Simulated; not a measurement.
# Sc2Si2Se: from a guess to a relaxed structure, part 2 of 3

Aim: relax a trial structure of Sc2Si2Se and see where it ends.

DFT PBE, scalar-relativistic, plane waves, PAW. Earlier steps stand in the parts before.

### 3 A loose first relaxation

Contents of input.yaml:

```yaml
crystal:
  lattice:
    - [-2.59277269, 2.59277269, 3.41535297]
    - [2.59277269, -2.59277269, 3.41535297]
    - [2.59277269, 2.59277269, -3.41535297]
  atoms:
    - { symbol: Sc, position: [0.19078787, 0.19078787, 0.0] }
    - { symbol: Sc, position: [0.80921213, 0.80921213, 0.0] }
    - { symbol: Si, position: [0.75, 0.25, 0.5] }
    - { symbol: Si, position: [0.25, 0.75, 0.5] }
    - { symbol: Se, position: [0.5, 0.5, 0.0] }
basis:
  ecutwfc: 420
kpoints:
  mp_grid: { grid: [6, 6, 6] }
hamiltonian:
  xc: pbe
scf:
  occupations: { method: gaussian, width: 0.1 }
  lower_state_search: "off"
output:
  forces: true
  stress: true
  eigenvalues: true
relax:
  adjacent_minimum: "off"
  f_tol: 0.04
  max_steps: 70
  cell: { stress_tol: 0.4 }
```

Launch:

```console
> dft run input.yaml --threads 1 --pin off --max-ram 2560MiB --backend cpu --events-out ev --progress --plain --runs-dir out
```

Standard output:

```text
Warning: RAYON_NUM_THREADS=1 ignored (pool sized by the plan → 1); use --threads N
Engine: dft, aarch64-unknown-linux-gnu
Pseudopotentials: kind: paw
Pseudopotential: Sc, paw, valence charge 11, recommended cutoff 420 eV (normal), Sc.paw
Pseudopotential: Si, paw, valence charge 4, recommended cutoff 420 eV (normal), Si.paw
Pseudopotential: Se, paw, valence charge 16, recommended cutoff 420 eV (normal), Se.paw
Functional definition: PBE
  parameter kappa = 0.804
  parameter beta = 0.06672455060314922
  exchange = pbe_x(kappa = kappa, mu = beta*pi^2/3)
  correlation = pbe_c(beta = beta)
Crystal: 5 atoms, lattice volume = 91.838 Å³
Basis set: ecut = 420 eV, 1803 PW (Γ), exchange–correlation on 72×72×72 points (8 copies of the dense FFT grid, shifted against one another)
Bands: 28, of which v1, the nominal top of the filled ones, is band 23 counted from 1 (22 counted from 0)
Symmetry: 16 space group operations
Space group: I4/mmm (ITA 139), of the structure as read, at distance tolerance 4.5e-5 Å
k-points: 30 of 216
Non-local potential: Sc, projectors of the file, l = 0: 3, l = 1: 2, l = 2: 3, l = 3: 1
Non-local potential: Si, projectors of the file, l = 0: 2, l = 1: 2, l = 2: 2
Non-local potential: Se, projectors of the file, l = 0: 2, l = 1: 2, l = 2: 3, l = 3: 1
PAW form: soft (Blöchl's): semilocal exchange-correlation on the pseudo side does not see the compensation charge
PAW one-centre angular grid: Sc, 590 points (default); XC on 64 Gauss nodes
PAW one-centre angular grid: Si, 110 points (default); XC on 64 Gauss nodes
PAW one-centre angular grid: Se, 590 points (default); XC on 64 Gauss nodes
Initial density: superposition of atomic densities (neutral atoms: chi_scale 0, normalization atom), corrected by the library's trained network
Initial wavefunctions: pseudopotential atomic-orbital guess
Functional: x = pbe(κ = 0.804, μ = 0.2195149727645171), c = pbe(β = 0.06672455060314922)
SCF iter   1: F=—  HF=-11008.767277 eV  |F-HF|=—  |Δ(HF+E_count)|=         —  Δρ=5.15e-3  dr2=2.48e-2  ethr=1.77e-3  ⟨swp⟩=5.2  Hψ=3602  notcnv=0
preconditioner: auto → Kerker (q_TF=auto, 2.431 Å⁻¹)  [metal: Δε(μ)=0.038 eV  Ē_g=6.023 eV  σ=0.100 eV  W_gap=0.21  n_scr=18 (ndim 8)  ℏωp=17.3 eV  f_vac=0.000  D(μ)=3.80/eV (n_scr^D=26)]
SCF iter   2: F=—  HF=-11008.763012 eV  |F-HF|=—  |Δ(HF+E_count)|=   4.27e-3  Δρ=2.91e-3  dr2=1.06e-2  ethr=5.40e-5  ⟨swp⟩=1.0  Hψ=1080  notcnv=0
SCF iter   3: F=—  HF=-11008.760903 eV  |F-HF|=—  |Δ(HF+E_count)|=   2.11e-3  Δρ=7.06e-4  dr2=8.91e-4  ethr=2.30e-5  ⟨swp⟩=2.0  Hψ=1110  notcnv=0
SCF iter   4: F=—  HF=-11008.760800 eV  |F-HF|=—  |Δ(HF+E_count)|=   1.02e-4  Δρ=2.73e-4  dr2=7.28e-5  ethr=1.94e-6  ⟨swp⟩=2.0  Hψ=1046  notcnv=0
SCF iter   5: F=—  HF=-11008.760798 eV  |F-HF|=—  |Δ(HF+E_count)|=   2.14e-6  Δρ=8.93e-5  dr2=9.87e-6  ethr=1.58e-7  ⟨swp⟩=2.0  Hψ=1316  notcnv=0
SCF iter   6: F=—  HF=-11008.760798 eV  |F-HF|=—  |Δ(HF+E_count)|=   3.13e-7  Δρ=2.15e-5  dr2=3.80e-7  ethr=2.15e-8  ⟨swp⟩=2.0  Hψ=1525  notcnv=0
SCF iter   7: F=-11008.760798 eV  HF=-11008.760798 eV  |F-HF|=1.32e-8  |Δ(HF+E_count)|=   8.04e-8  Δρ=9.06e-6  dr2=5.28e-8  ethr=2.17e-10  ⟨swp⟩=5.5  Hψ=3626  notcnv=0
SCF 1 converged in 7 iterations: F = -11008.760798 eV  dr2 = 5.28e-8
relax step   1: F+E_penalty+E_count = -11008.76079768 eV  Δ(F+E_penalty+E_count) = +0.000e0 eV  max|allowed force component| = 5.291e0 eV/Å  Δτ_max = 0.0000 Å  P = +25.504 GPa  Ω = 91.838 Å³  (7 SCF iters, dr2 threshold 1.00e-7 eV, accepted)
Crystal: 5 atoms, lattice volume = 98.343 Å³
Basis set: ecut = 420 eV, 1923 PW (Γ), exchange–correlation on 72×72×72 points (8 copies of the dense FFT grid, shifted against one another)
Initial density: handed on by an earlier stage of this run
Initial wavefunctions: those handed on with the density
iter 1 solved again at ethr=6.56e-4 eV; its pass at ethr=3.10e-3 eV (dr2=3.02e-1 eV) is discarded
SCF iter   1: F=—  HF=-11010.439331 eV  |F-HF|=—  |Δ(HF+E_count)|=         —  Δρ=1.39e-2  dr2=3.03e-1  ethr=6.56e-4  ⟨swp⟩=1.0  Hψ=5262  notcnv=0
preconditioner: auto → Kerker (q_TF=auto, 2.404 Å⁻¹)  [metal: Δε(μ)=0.053 eV  Ē_g=5.690 eV  σ=0.100 eV  W_gap=0.27  n_scr=18 (ndim 8)  ℏωp=16.7 eV  f_vac=0.000  D(μ)=4.05/eV (n_scr^D=26)]
SCF iter   2: F=—  HF=-11010.376282 eV  |F-HF|=—  |Δ(HF+E_count)|=   6.30e-2  Δρ=6.29e-3  dr2=6.77e-2  ethr=6.56e-4  ⟨swp⟩=2.1  Hψ=1123  notcnv=0
SCF iter   3: F=—  HF=-11010.358263 eV  |F-HF|=—  |Δ(HF+E_count)|=   1.80e-2  Δρ=2.21e-3  dr2=1.04e-2  ethr=1.47e-4  ⟨swp⟩=2.3  Hψ=1071  notcnv=0
SCF iter   4: F=—  HF=-11010.355243 eV  |F-HF|=—  |Δ(HF+E_count)|=   3.02e-3  Δρ=5.86e-4  dr2=5.07e-4  ethr=2.25e-5  ⟨swp⟩=2.0  Hψ=1378  notcnv=0
SCF iter   5: F=—  HF=-11010.355171 eV  |F-HF|=—  |Δ(HF+E_count)|=   7.25e-5  Δρ=3.37e-4  dr2=1.68e-4  ethr=1.10e-6  ⟨swp⟩=2.0  Hψ=1531  notcnv=0
SCF iter   6: F=—  HF=-11010.355098 eV  |F-HF|=—  |Δ(HF+E_count)|=   7.29e-5  Δρ=1.36e-4  dr2=1.60e-5  ethr=3.65e-7  ⟨swp⟩=2.0  Hψ=1481  notcnv=0
SCF iter   7: F=-11010.355101 eV  HF=-11010.355101 eV  |F-HF|=1.80e-7  |Δ(HF+E_count)|=   2.91e-6  Δρ=2.67e-5  dr2=4.20e-7  ethr=1.09e-9  ⟨swp⟩=5.0  Hψ=4524  notcnv=0
SCF 2 converged in 7 iterations: F = -11010.355101 eV  dr2 = 4.20e-7
relax step   2: F+E_penalty+E_count = -11010.35510095 eV  Δ(F+E_penalty+E_count) = -1.594e0 eV  max|allowed force component| = 6.042e-2 eV/Å  Δτ_max = 0.0798 Å  P = +10.826 GPa  Ω = 98.343 Å³  energy of the carried Pulay correction = -1.199e-3 eV  (7 SCF iters, dr2 threshold 5.00e-7 eV, accepted)
Crystal: 5 atoms, lattice volume = 104.412 Å³
Basis set: ecut = 420 eV, 2085 PW (Γ), exchange–correlation on 72×72×72 points (8 copies of the dense FFT grid, shifted against one another)
iter 1 solved again at ethr=1.06e-3 eV; its pass at ethr=3.10e-3 eV (dr2=4.89e-1 eV) is discarded
SCF iter   1: F=—  HF=-11011.079859 eV  |F-HF|=—  |Δ(HF+E_count)|=         —  Δρ=1.32e-2  dr2=4.94e-1  ethr=1.06e-3  ⟨swp⟩=1.1  Hψ=4905  notcnv=0
preconditioner: auto → Kerker (q_TF=auto, 2.380 Å⁻¹)  [metal: Δε(μ)=0.045 eV  Ē_g=5.695 eV  σ=0.100 eV  W_gap=0.24  n_scr=26 (ndim 8)  ℏωp=16.3 eV  f_vac=0.000  D(μ)=3.41/eV (n_scr^D=26)]
SCF iter   2: F=—  HF=-11010.996205 eV  |F-HF|=—  |Δ(HF+E_count)|=   8.37e-2  Δρ=4.57e-3  dr2=4.39e-2  ethr=1.06e-3  ⟨swp⟩=2.4  Hψ=1436  notcnv=0
SCF iter   3: F=—  HF=-11010.984069 eV  |F-HF|=—  |Δ(HF+E_count)|=   1.21e-2  Δρ=2.29e-3  dr2=1.03e-2  ethr=9.55e-5  ⟨swp⟩=2.1  Hψ=1397  notcnv=0
SCF iter   4: F=—  HF=-11010.981754 eV  |F-HF|=—  |Δ(HF+E_count)|=   2.32e-3  Δρ=1.02e-3  dr2=1.23e-3  ethr=2.24e-5  ⟨swp⟩=2.2  Hψ=1469  notcnv=0
SCF iter   5: F=—  HF=-11010.981577 eV  |F-HF|=—  |Δ(HF+E_count)|=   1.77e-4  Δρ=3.07e-4  dr2=1.27e-4  ethr=2.68e-6  ⟨swp⟩=2.2  Hψ=1386  notcnv=0
SCF iter   6: F=—  HF=-11010.981560 eV  |F-HF|=—  |Δ(HF+E_count)|=   1.69e-5  Δρ=8.16e-5  dr2=8.13e-6  ethr=2.77e-7  ⟨swp⟩=2.3  Hψ=1119  notcnv=0
SCF iter   7: F=-11010.981563 eV  HF=-11010.981563 eV  |F-HF|=8.92e-8  |Δ(HF+E_count)|=   2.48e-6  Δρ=1.16e-5  dr2=1.06e-7  ethr=1.09e-9  ⟨swp⟩=5.9  Hψ=4477  notcnv=0
SCF 3 converged in 7 iterations: F = -11010.981563 eV  dr2 = 1.06e-7
relax step   3: F+E_penalty+E_count = -11010.98156269 eV  Δ(F+E_penalty+E_count) = -6.265e-1 eV  max|allowed force component| = 2.344e-1 eV/Å  Δτ_max = 0.0391 Å  P = +6.699 GPa  Ω = 104.412 Å³  energy of the carried Pulay correction = -2.246e-3 eV  (7 SCF iters, dr2 threshold 5.00e-7 eV, accepted)
[... from here on, the SCF cycles and remarks between the steps are left out ...]
relax step   4: F+E_penalty+E_count = -11011.41290823 eV  Δ(F+E_penalty+E_count) = -4.313e-1 eV  max|allowed force component| = 1.729e-1 eV/Å  Δτ_max = 0.0477 Å  P = +4.139 GPa  Ω = 109.759 Å³  energy of the carried Pulay correction = -3.117e-3 eV  (7 SCF iters, dr2 threshold 5.00e-7 eV, accepted)
relax step   5: F+E_penalty+E_count = -11011.67463371 eV  Δ(F+E_penalty+E_count) = -2.617e-1 eV  max|allowed force component| = 1.594e-1 eV/Å  Δτ_max = 0.0478 Å  P = +2.143 GPa  Ω = 115.108 Å³  energy of the carried Pulay correction = -3.944e-3 eV  (7 SCF iters, dr2 threshold 5.00e-7 eV, accepted)
relax step   6: F+E_penalty+E_count = -11011.81335956 eV  Δ(F+E_penalty+E_count) = -1.387e-1 eV  max|allowed force component| = 1.663e-1 eV/Å  Δτ_max = 0.0522 Å  P = +0.728 GPa  Ω = 120.260 Å³  energy of the carried Pulay correction = -4.702e-3 eV  (7 SCF iters, dr2 threshold 5.00e-7 eV, accepted)
relax step   7: F+E_penalty+E_count = -11011.87326345 eV  Δ(F+E_penalty+E_count) = -5.990e-2 eV  max|allowed force component| = 1.712e-1 eV/Å  Δτ_max = 0.0972 Å  P = +0.837 GPa  Ω = 125.453 Å³  energy of the carried Pulay correction = -5.430e-3 eV  (8 SCF iters, dr2 threshold 5.00e-7 eV, accepted)
relax step   8: F+E_penalty+E_count = -11011.86614982 eV  Δ(F+E_penalty+E_count) = +7.114e-3 eV  max|allowed force component| = 1.786e-1 eV/Å  Δτ_max = 0.0324 Å  P = -1.286 GPa  Ω = 131.197 Å³  energy of the carried Pulay correction = -6.196e-3 eV  (7 SCF iters, dr2 threshold 5.00e-7 eV, rejected (line search))
relax step   9: F+E_penalty+E_count = -11011.88185485 eV  Δ(F+E_penalty+E_count) = -8.591e-3 eV  max|allowed force component| = 3.375e-3 eV/Å  Δτ_max = 0.0119 Å  P = -0.003 GPa  Ω = 127.572 Å³  energy of the carried Pulay correction = -5.717e-3 eV  (10 SCF iters, accepted)
relax step  10: F+E_penalty+E_count = -11012.01120236 eV  Δ(F+E_penalty+E_count) = -1.293e-1 eV  max|allowed force component| = 3.849e-3 eV/Å  Δτ_max = 0.0000 Å  P = +1.255 GPa  Ω = 127.572 Å³  stress off target by 3.14e0 GPa  SCF on the basis re-selected at this cell (its energy is not comparable with the rows above)  (8 SCF iters)
relax step  11: F+E_penalty+E_count = -11012.05636676 eV  Δ(F+E_penalty+E_count) = -4.516e-2 eV  max|allowed force component| = 4.344e-2 eV/Å  Δτ_max = 0.0297 Å  P = +1.040 GPa  Ω = 130.266 Å³  energy of the carried Pulay correction = -3.595e-4 eV  (7 SCF iters, dr2 threshold 5.00e-7 eV, accepted)
relax step  12: F+E_penalty+E_count = -11012.11976551 eV  Δ(F+E_penalty+E_count) = -6.340e-2 eV  max|allowed force component| = 5.153e-2 eV/Å  Δτ_max = 0.0481 Å  P = +0.915 GPa  Ω = 134.276 Å³  energy of the carried Pulay correction = -9.434e-4 eV  (7 SCF iters, dr2 threshold 5.00e-7 eV, accepted)
relax step  13: F+E_penalty+E_count = -11012.19361346 eV  Δ(F+E_penalty+E_count) = -7.385e-2 eV  max|allowed force component| = 2.302e-2 eV/Å  Δτ_max = 0.0649 Å  P = +0.819 GPa  Ω = 139.761 Å³  energy of the carried Pulay correction = -1.839e-3 eV  (8 SCF iters, dr2 threshold 5.00e-7 eV, accepted)
relax step  14: F+E_penalty+E_count = -11012.25192665 eV  Δ(F+E_penalty+E_count) = -5.831e-2 eV  max|allowed force component| = 1.846e-2 eV/Å  Δτ_max = 0.0618 Å  P = +0.542 GPa  Ω = 145.549 Å³  energy of the carried Pulay correction = -2.909e-3 eV  (8 SCF iters, dr2 threshold 5.00e-7 eV, accepted)
relax step  15: F+E_penalty+E_count = -11012.29210585 eV  Δ(F+E_penalty+E_count) = -4.018e-2 eV  max|allowed force component| = 5.685e-2 eV/Å  Δτ_max = 0.0551 Å  P = +0.467 GPa  Ω = 150.142 Å³  energy of the carried Pulay correction = -3.882e-3 eV  (8 SCF iters, dr2 threshold 5.00e-7 eV, accepted)
relax step  16: F+E_penalty+E_count = -11012.30807436 eV  Δ(F+E_penalty+E_count) = -1.597e-2 eV  max|allowed force component| = 2.121e-1 eV/Å  Δτ_max = 0.0298 Å  P = -0.308 GPa  Ω = 155.104 Å³  energy of the carried Pulay correction = -5.031e-3 eV  (7 SCF iters, dr2 threshold 5.00e-7 eV, accepted)
relax step  17: F+E_penalty+E_count = -11012.31363336 eV  Δ(F+E_penalty+E_count) = -5.559e-3 eV  max|allowed force component| = 1.172e-1 eV/Å  Δτ_max = 0.0674 Å  P = -0.073 GPa  Ω = 158.896 Å³  energy of the carried Pulay correction = -5.959e-3 eV  (8 SCF iters, dr2 threshold 5.00e-7 eV, accepted)
relax step  18: F+E_penalty+E_count = -11012.31684921 eV  Δ(F+E_penalty+E_count) = -3.216e-3 eV  max|allowed force component| = 8.108e-3 eV/Å  Δτ_max = 0.0309 Å  P = +0.164 GPa  Ω = 156.009 Å³  energy of the carried Pulay correction = -5.277e-3 eV  (7 SCF iters, dr2 threshold 5.00e-7 eV, accepted)
relax step  19: F+E_penalty+E_count = -11012.33638289 eV  Δ(F+E_penalty+E_count) = -1.953e-2 eV  max|allowed force component| = 1.138e-2 eV/Å  Δτ_max = 0.0000 Å  P = +0.328 GPa  Ω = 156.009 Å³  stress off target by 5.65e-1 GPa  SCF on the basis re-selected at this cell (its energy is not comparable with the rows above)  (7 SCF iters)
relax step  20: F+E_penalty+E_count = -11012.34546913 eV  Δ(F+E_penalty+E_count) = -9.086e-3 eV  max|allowed force component| = 2.172e-3 eV/Å  Δτ_max = 0.0307 Å  P = +0.119 GPa  Ω = 159.113 Å³  energy of the carried Pulay correction = -3.280e-4 eV  (7 SCF iters, dr2 threshold 5.00e-7 eV, accepted)
relax step  21: F+E_penalty+E_count = -11012.34836036 eV  Δ(F+E_penalty+E_count) = -2.891e-3 eV  max|allowed force component| = 4.904e-2 eV/Å  Δτ_max = 0.0391 Å  P = +0.028 GPa  Ω = 162.398 Å³  energy of the carried Pulay correction = -7.123e-4 eV  (9 SCF iters, accepted)
relax step  22: F+E_penalty+E_count = -11012.34873362 eV  Δ(F+E_penalty+E_count) = -3.733e-4 eV  max|allowed force component| = 4.021e-3 eV/Å  Δτ_max = 0.0066 Å  P = -0.005 GPa  Ω = 162.054 Å³  energy of the carried Pulay correction = -6.715e-4 eV  (6 SCF iters, dr2 threshold 1.50e-7 eV, accepted)
Basis set: ecut = 420 eV, 3139 PW (Γ), exchange–correlation on 96×96×96 points (8 copies of the dense FFT grid, shifted against one another)
iter 1 solved again at ethr=5.43e-8 eV; its pass at ethr=3.10e-3 eV (dr2=2.50e-5 eV) is discarded
SCF iter   1: F=—  HF=-11012.343962 eV  |F-HF|=—  |Δ(HF+E_count)|=         —  Δρ=3.13e-4  dr2=4.67e-6  ethr=5.43e-8  ⟨swp⟩=3.3  Hψ=5695  notcnv=0
preconditioner: auto → LDOS  [metal: Δε(μ)=0.015 eV  Ē_g=5.230 eV  σ=0.100 eV  W_gap=0.09  n_scr=30 (ndim 8)  ℏωp=13.0 eV  f_vac=0.163  D(μ)=5.83/eV (n_scr^D=36)  β→1.0]
SCF iter   2: F=—  HF=-11012.349364 eV  |F-HF|=—  |Δ(HF+E_count)|=   5.40e-3  Δρ=1.45e-5  dr2=5.97e-7  ethr=1.01e-8  ⟨swp⟩=3.1  Hψ=1352  notcnv=0
SCF iter   3: F=—  HF=-11012.349396 eV  |F-HF|=—  |Δ(HF+E_count)|=   3.20e-5  Δρ=5.71e-6  dr2=9.16e-8  ethr=1.30e-9  ⟨swp⟩=2.7  Hψ=1156  notcnv=0
SCF iter   4: F=—  HF=-11012.349397 eV  |F-HF|=—  |Δ(HF+E_count)|=   1.23e-6  Δρ=2.07e-6  dr2=7.17e-9  ethr=1.99e-10  ⟨swp⟩=3.7  Hψ=1671  notcnv=0
SCF iter   5: F=-11012.349397 eV  HF=-11012.349397 eV  |F-HF|=1.11e-9  |Δ(HF+E_count)|=   4.14e-9  Δρ=8.63e-7  dr2=2.12e-9  ethr=6.96e-12  ⟨swp⟩=6.6  Hψ=3508  notcnv=0
SCF 23 converged in 5 iterations: F = -11012.349397 eV  dr2 = 2.12e-9
relax step  23: F+E_penalty+E_count = -11012.34939681 eV  Δ(F+E_penalty+E_count) = -6.632e-4 eV  max|allowed force component| = 3.888e-3 eV/Å  Δτ_max = 0.0000 Å  P = -0.008 GPa  Ω = 162.054 Å³  stress off target by 3.07e-2 GPa  SCF on the basis re-selected at this cell (its energy is not comparable with the rows above)  (5 SCF iters)
basis re-selected at this cell: Δ(F+E_penalty+E_count) = -6.632e-4 eV, ΔP = -0.002 GPa vs the last step (what re-selecting the basis moved, of the pressure what is left beyond the Pulay correction that the steps carried, after the strain that the cell walked since its last selection, with what the two solves' SCF thresholds leave and, on support functions, any second-order correction that the steps lacked; it is no measure of the basis error at this ecutwfc). The dense FFT grid was sized anew with the basis: this SCF ran on 48×48×48 points, the steps before it on 45×45×45, so part of this shift can come from that change (see relax.cell in the input reference). This SCF's stress stands 3.07e-2 GPa from its target on what of the cell is left free (relax.cell.stress_tol is 4.00e-1 GPa) and its largest allowed force component is 3.89e-3 eV/Å (relax.f_tol is 4.00e-2 eV/Å): within both
SCF converged after 5 iterations
Free energy (F): -11012.349397 eV
Harris-Foulkes:  -11012.349397 eV  (|F-HF|=1.11e-9)
Internal energy: -11012.320268 eV  (E = F + TS)
E sigma→0 (E₀):  -11012.334832 eV
Entropy (-TS):   -0.029129 eV (-5.826 meV/atom)
Fermi energy:    3.671202 eV
--- Per-component energies (eV) ---
  E_band       = -893.682483
  E_kinetic    = 716.754277
  E_local      = -5894.357184  (includes V_loc(G=0)·N_el)
  E_nonlocal   = -378.151177
  E_hartree    = 2562.485145
  E_xc         = -420.720734
  E_vxc        = -446.241477  (∫ρ·V_xc dr)
  E_paw        = -4846.579288  (= ΣΔE_a)
  E_vpaw       = -16.659278  (= ΣTr[D̂ρ^β])
  E_aug_tail   = -0.000571  (compensation charges beyond the density's cutoff)
  E_ewald      = -2751.750736
  E_smearing   = -0.029129  (= −TS)
  E_closure    = -0.000000  (closes the sum)
  Σ components = -11012.349397   (vs F -11012.349397, Δ=0.00e0)
--- Forces (eV/Å), atoms counted from 1 ---
  atom   1  Sc     0.00000000    -0.00000000     0.00388754
  atom   2  Sc     0.00000000    -0.00000000    -0.00388754
  atom   3  Si     0.00000000     0.00000000     0.00000000
  atom   4  Si     0.00000000     0.00000000     0.00000000
  atom   5  Se     0.00000000     0.00000000     0.00000000
  max |Σ_I F_I| component: 2.60e-18 eV/Å
--- Stress (GPa, compression-positive) ---
        0.003868       0.000000       0.000000
        0.000000       0.003868      -0.000000
       -0.000000       0.000000      -0.030659
  P = ⅓ Tr σ = -0.0076 GPa (-0.076 kbar)
--- Band table (eV; the first three rows and the last of 30) ---
  k-point 0: bands = ["-45.1413", "-45.1343", "-43.2474", "-43.2472", "-43.1884", "-43.1884", "-43.1810", "-23.9355", "-23.9349", "-23.7560", "-23.7560", "-23.7146", "-23.7146", "-8.2163", "-3.6588", "-2.1882", "0.8440", "2.1209", "2.1209", "2.5973", "2.5973", "3.5608", "4.4026", "4.5152", "5.3250", "5.3250", "6.2355", "6.2355"]
  k-point 1: bands = ["-45.1407", "-45.1349", "-43.2474", "-43.2472", "-43.1884", "-43.1884", "-43.1810", "-23.9355", "-23.9349", "-23.7584", "-23.7443", "-23.7275", "-23.7133", "-8.2033", "-3.4307", "-2.2360", "0.7939", "1.8915", "2.1057", "2.2339", "2.8107", "3.4580", "3.5041", "4.1666", "5.4496", "5.8254", "6.2203", "6.2279"]
  k-point 2: bands = ["-45.1393", "-45.1362", "-43.2474", "-43.2472", "-43.1884", "-43.1884", "-43.1810", "-23.9366", "-23.9337", "-23.7633", "-23.7532", "-23.7209", "-23.7108", "-8.1780", "-2.8521", "-2.3253", "0.5826", "1.5286", "1.7573", "1.8357", "2.3091", "3.2616", "3.4055", "3.6887", "5.1660", "6.0216", "6.2396", "6.3639"]
  k-point 29: bands = ["-45.1395", "-45.1361", "-43.2474", "-43.2472", "-43.1884", "-43.1884", "-43.1810", "-23.9395", "-23.9309", "-23.7563", "-23.7563", "-23.7143", "-23.7143", "-8.1853", "-3.7864", "-2.2137", "1.1853", "1.8594", "1.8594", "2.9236", "3.1197", "3.1197", "4.4303", "4.8130", "5.0683", "5.0683", "5.9052", "5.9052"]
--- Relaxed structure (20 steps of the walk, 19 accepted, 3 SCFs on fresh bases) ---
  F+E_penalty+E_count = -11012.34939681 eV   max|allowed force component| = 3.888e-3 eV/Å   (the final SCF, on the basis selected at the relaxed cell)
  cell:  # Å, volume = 162.0540 Å³
    - [-2.674381030143819, 2.674381030143819, 5.6643901383880575]
    - [2.674381030143819, -2.674381030143819, 5.6643901383880575]
    - [2.674381030143819, 2.674381030143819, -5.6643901383880575]
  atoms:
    - { symbol: Sc, position: [0.27937382696630525, 0.27937382696630525, 1.0960058089409471e-34] }
    - { symbol: Sc, position: [0.720626173033695, 0.720626173033695, 8.980810907639124e-36] }
    - { symbol: Si, position: [0.7499999999999999, 0.25, 0.49999999999999994] }
    - { symbol: Si, position: [0.25, 0.7499999999999999, 0.49999999999999994] }
    - { symbol: Se, position: [0.49999999999999994, 0.49999999999999994, 2.333861082972998e-34] }
```

Wall time 3.3 min (1 thread of Arm Neoverse V1, shared host); peak memory 0.51 GiB.

The steps of the relaxation:

| step | E - E(step 1) (eV/cell) | largest force component (eV/Å) | pressure (GPa) | volume (Å³) |
| --- | --- | --- | --- | --- |
| 1 | 0.0000 | 5.2915 | 25.50 | 91.84 |
| 2 | -1.5943 | 0.0604 | 10.83 | 98.34 |
| 3 | -2.2208 | 0.2344 | 6.70 | 104.41 |
| 4 | -2.6521 | 0.1729 | 4.14 | 109.76 |
| 5 | -2.9138 | 0.1594 | 2.14 | 115.11 |
| 6 | -3.0526 | 0.1663 | 0.73 | 120.26 |
| 7 | -3.1125 | 0.1712 | 0.84 | 125.45 |
| 8 | -3.1054 | 0.1786 | -1.29 | 131.20 |
| 9 | -3.1211 | 0.0034 | 0.00 | 127.57 |
| 10 | -3.2504 | 0.0038 | 1.25 | 127.57 |
| 11 | -3.2956 | 0.0434 | 1.04 | 130.27 |
| 12 | -3.3590 | 0.0515 | 0.92 | 134.28 |
| 13 | -3.4328 | 0.0230 | 0.82 | 139.76 |
| 14 | -3.4911 | 0.0185 | 0.54 | 145.55 |
| 15 | -3.5313 | 0.0569 | 0.47 | 150.14 |
| 16 | -3.5473 | 0.2121 | -0.31 | 155.10 |
| 17 | -3.5528 | 0.1172 | -0.07 | 158.90 |
| 18 | -3.5561 | 0.0081 | 0.16 | 156.01 |
| 19 | -3.5756 | 0.0114 | 0.33 | 156.01 |
| 20 | -3.5847 | 0.0022 | 0.12 | 159.11 |
| 21 | -3.5876 | 0.0490 | 0.03 | 162.40 |
| 22 | -3.5879 | 0.0040 | -0.01 | 162.05 |
| 23 | -3.5886 | 0.0039 | -0.01 | 162.05 |

Step 1 is the start. Steps 10, 19, 23 each repeat the geometry before them on a plane-wave basis chosen anew, so the energy can jump there without any move. Step 8 was tried and not accepted.

Lengths and angles in the start's conventional setting:

|  | before | after | change |
| --- | --- | --- | --- |
| a (Å) | 5.186 | 5.349 | +3.1 % |
| b (Å) | 5.186 | 5.349 | +3.1 % |
| c (Å) | 6.831 | 11.329 | +65.9 % |
| volume (Å³/atom) | 18.37 | 32.41 | +76.5 % |
| shortest distance (Å) | 2.112 | 2.499 | +18.3 % |
| space group (0.01 Å) | I4/mmm | I4/mmm | same |

The run keeps the 16 symmetry operations of the start, so it could not have lowered the symmetry.

(Continued in part 3 of 3.)
